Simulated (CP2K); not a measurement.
# PM6 run of C5H8Si (SMILES C=C([SiH3])C#CC)

What is the vertical singlet–triplet gap of C5H8Si at PM6? 

Program for the calculation: CP2K 2026.2.

6 further runs of the same task are left out: 1 that didn't finish, 5 set aside as unsound or not needed.

## Step 1: The structure to begin with

C5H8Si: 14 atoms, total charge 0, spin state singlet. SMILES: `C=C([SiH3])C#CC`. The shape comes from a force field and isn't a relaxed structure.

Bond lengths: C1–C2 1.348 Å, C2–Si3 1.814 Å, C2–C4 1.408 Å, C4–C5 1.219 Å, C5–C6 1.482 Å, C1–H7 1.034 Å, C1–H8 1.110 Å, Si3–H9 1.544 Å, Si3–H10 1.490 Å, Si3–H11 1.499 Å, C6–H12 1.091 Å, C6–H13 1.068 Å, C6–H14 1.087 Å. Some angles: C1–C2–Si3 122.0°, C1–C2–C4 125.6°, Si3–C2–C4 112.3°, C2–C4–C5 172.9°, C4–C5–C6 176.1°, C2–C1–H7 125.3°, C2–C1–H8 115.3°, C2–Si3–H9 112.4°, C2–Si3–H10 112.9°, C2–Si3–H11 111.2°.

## Step 2: The energy at PM6

The input, molecule.xyz:

```xyz
14

C     -0.388300    -2.222300    -0.389200
C      0.229700    -1.091900     0.007800
Si     1.877200    -1.112200     0.767700
C     -0.273200     0.213800    -0.144900
C     -0.845700     1.280100    -0.290800
C     -1.458900     2.621800    -0.436100
H     -0.002400    -3.177700    -0.300700
H     -1.385000    -2.078700    -0.856500
H      1.873400    -0.529600     2.197100
H      2.883700    -0.336700    -0.009700
H      2.395500    -2.512700     0.898600
H     -2.249600     2.758500     0.303200
H     -0.769400     3.425100    -0.295100
H     -1.900200     2.733400    -1.422700
```

The input, job.inp:

```
&GLOBAL
   PROJECT job
   RUN_TYPE ENERGY
   PRINT_LEVEL MEDIUM
&END GLOBAL
&FORCE_EVAL
   METHOD QS
   &DFT
      # Quickstep
      &QS
         METHOD PM6
         EPS_DEFAULT 1.0E-10
         &SE
            &COULOMB
               CUTOFF [angstrom] 50
               RC_RANGE [angstrom] 0
            &END COULOMB
            &EXCHANGE
               CUTOFF [angstrom] 50
               RC_RANGE [angstrom] 0
            &END EXCHANGE
         &END SE
      &END QS
      # no periodic images
      &POISSON
         PERIODIC NONE
         POISSON_SOLVER ANALYTIC
      &END POISSON
      &SCF
         SCF_GUESS ATOMIC
         EPS_SCF 1.0E-07
         MAX_SCF 40
         &OT
            MINIMIZER DIIS
            PRECONDITIONER FULL_ALL
         &END OT
         &OUTER_SCF
            EPS_SCF 1.0E-07
            MAX_SCF 10
         &END OUTER_SCF
      &END SCF
      # extra output
      &PRINT
         &MOMENTS
            PERIODIC F
            REFERENCE COM
            MAX_MOMENT 1
         &END MOMENTS
         &MO_CUBES
            NLUMO 1
            NHOMO -1
            WRITE_CUBE F
         &END MO_CUBES
         &HIRSHFELD OFF
         &END HIRSHFELD
      &END PRINT
   &END DFT
   &SUBSYS
      &CELL
         ABC 13.1 14.6 11.6
         PERIODIC NONE
      &END CELL
      &TOPOLOGY
         COORD_FILE_NAME molecule.xyz
         COORD_FILE_FORMAT XYZ
         &CENTER_COORDINATES
         &END CENTER_COORDINATES
      &END TOPOLOGY
   &END SUBSYS
&END FORCE_EVAL
```

Launch:

```bash
$ OMP_NUM_THREADS=1 cp2k.psmp job.inp > job.out
```

The log of the run:

```text
CP2K| version string:                                       CP2K version 2026.2
[...]
 GLOBAL| Method name                                                        CP2K
[...]
 GLOBAL| Run type                                                         ENERGY
[...]
                             - Atoms:                                         14
[...]
                             - Spherical basis functions:                     37
[...]
 Number of electrons:                                                         32
[...]
     1 OT DIIS     0.15E+00    0.0     0.31252323       -21.2631556924 -2.13E+01
[...]
    11 OT DIIS     0.15E+00    0.0     0.00000005       -29.1093659940 -8.99E-12
  *** SCF run converged in    11 steps ***
  Core-core repulsion energy [eV]:                           2306.22881228338292
  Core Hamiltonian energy [eV]:                             -1237.59964875862306
  Two-electron integral energy [eV]:                        -3721.47059081866246
  Electronic energy [eV]:                                   -3098.33494416795429
  Total energy [eV]:                                         -792.10613188457137
  Atomic reference energy [eV]:                               794.23937335837979
  Heat of formation [kcal/mol]:                                49.19372094136038
[...]
 SE_DIPOLE| Moment [Debye]          1.12423481      -0.51712564       0.47728574
 SE_DIPOLE| Derivative [a.u.]       0.00000000       0.00000000       0.00000000
 *** WARNING in qs_scf_post_se.F:140 :: Printing of MO cube files not ***
 *** implemented for Semi-Empirical method.                           ***
 ENERGY| Total FORCE_EVAL ( QS ) energy [hartree]            -29.109365994031272
[...]
```

Wall time 1.1 s (1 thread of Arm Neoverse N1, shared host); peak memory 0.14 GiB.

## Step 3: The triplet at the same level

molecule.xyz is that of step 2.

The input, job.inp:

```
&GLOBAL
  PROJECT job
  RUN_TYPE ENERGY
  PRINT_LEVEL MEDIUM
&END GLOBAL
&FORCE_EVAL
  METHOD QUICKSTEP
  &DFT
    MULTIPLICITY 3
    SPIN_POLARIZED T
    &QS
      METHOD PM6
      EPS_DEFAULT 1.0E-10
      &SE
        &COULOMB
          CUTOFF [angstrom] 50
          RC_RANGE [angstrom] 0
        &END COULOMB
        &EXCHANGE
          CUTOFF [angstrom] 50
          RC_RANGE [angstrom] 0
        &END EXCHANGE
      &END SE
    &END QS
    &POISSON
      PERIODIC NONE
      POISSON_SOLVER ANALYTIC
    &END POISSON
    &SCF
      SCF_GUESS ATOMIC
      EPS_SCF 1.0E-07
      MAX_SCF 150
      ADDED_MOS 8
      &DIAGONALIZATION
        ALGORITHM STANDARD
      &END DIAGONALIZATION
      &MIXING
        METHOD DIRECT_P_MIXING
        ALPHA 0.4
      &END MIXING
    &END SCF
    &PRINT
      &MOMENTS
        PERIODIC F
        REFERENCE COM
        MAX_MOMENT 1
      &END MOMENTS
      &MO ON
        ENERGIES T
        OCCUPATION_NUMBERS T
        NDIGITS 6
        &EACH
          QS_SCF 0
        &END EACH
        ADD_LAST NUMERIC
      &END MO
      &HIRSHFELD OFF
      &END HIRSHFELD
    &END PRINT
  &END DFT
  &SUBSYS
    &CELL
      ABC 13.1 14.6 11.6
      PERIODIC NONE
    &END CELL
    &TOPOLOGY
      COORD_FILE_NAME molecule.xyz
      COORD_FILE_FORMAT XYZ
      &CENTER_COORDINATES
      &END CENTER_COORDINATES
    &END TOPOLOGY
  &END SUBSYS
&END FORCE_EVAL
```

Launch:

```bash
$ OMP_NUM_THREADS=1 cp2k.psmp job.inp > job.out
```

The log of the run:

```text
CP2K| version string:                                       CP2K version 2026.2
[...]
 GLOBAL| Method name                                                        CP2K
[...]
 GLOBAL| Run type                                                         ENERGY
[...]
                             - Atoms:                                         14
[...]
                             - Spherical basis functions:                     37
[...]
 Number of electrons:                                                         17
[...]
     1 P_Mix/Diag. 0.40E+00    0.0     0.38847778       -19.8718235532 -1.99E+01
[...]
    39 DIIS/Diag.  0.11E-06    0.0     0.00000010       -29.0351344888 -1.42E-13
  *** SCF run converged in    39 steps ***
  Core-core repulsion energy [eV]:                           2306.22881228338292
  Core Hamiltonian energy [eV]:                             -1235.00524121864510
  Two-electron integral energy [eV]:                        -3722.61952193217803
  Electronic energy [eV]:                                   -3096.31500218473411
  Total energy [eV]:                                         -790.08618990135119
  Atomic reference energy [eV]:                               794.23937335837979
  Heat of formation [kcal/mol]:                                95.77469335367219
[...]
 SE_DIPOLE| Moment [Debye]          1.23994233      -1.59081311       0.44191031
 SE_DIPOLE| Derivative [a.u.]       0.00000000       0.00000000       0.00000000
 ENERGY| Total FORCE_EVAL ( QS ) energy [hartree]            -29.035134488795514
[...]
```

It took 0.61 s on 1 thread of Arm Neoverse N1, shared host; peak memory 0.14 GiB.

## Step 4: Outcome

At PM6:

| quantity | value |
| --- | --- |
| singlet: total energy | -29.10937 Eh |
| singlet: dipole moment | 1.33 D |
| singlet: heat of formation | 49.2 kcal/mol |
| triplet: total energy | -29.03513 Eh |
| triplet: dipole moment | 2.06 D |
| triplet: HOMO energy (highest over α and β) | -7.93 eV |
| triplet: LUMO energy (lowest over α and β) | -2.09 eV |
| triplet: heat of formation | 95.8 kcal/mol |
| vertical energy of the triplet above the singlet | 2.020 eV |

At this shape the triplet lies 2.02 eV (195 kJ/mol) above the singlet.
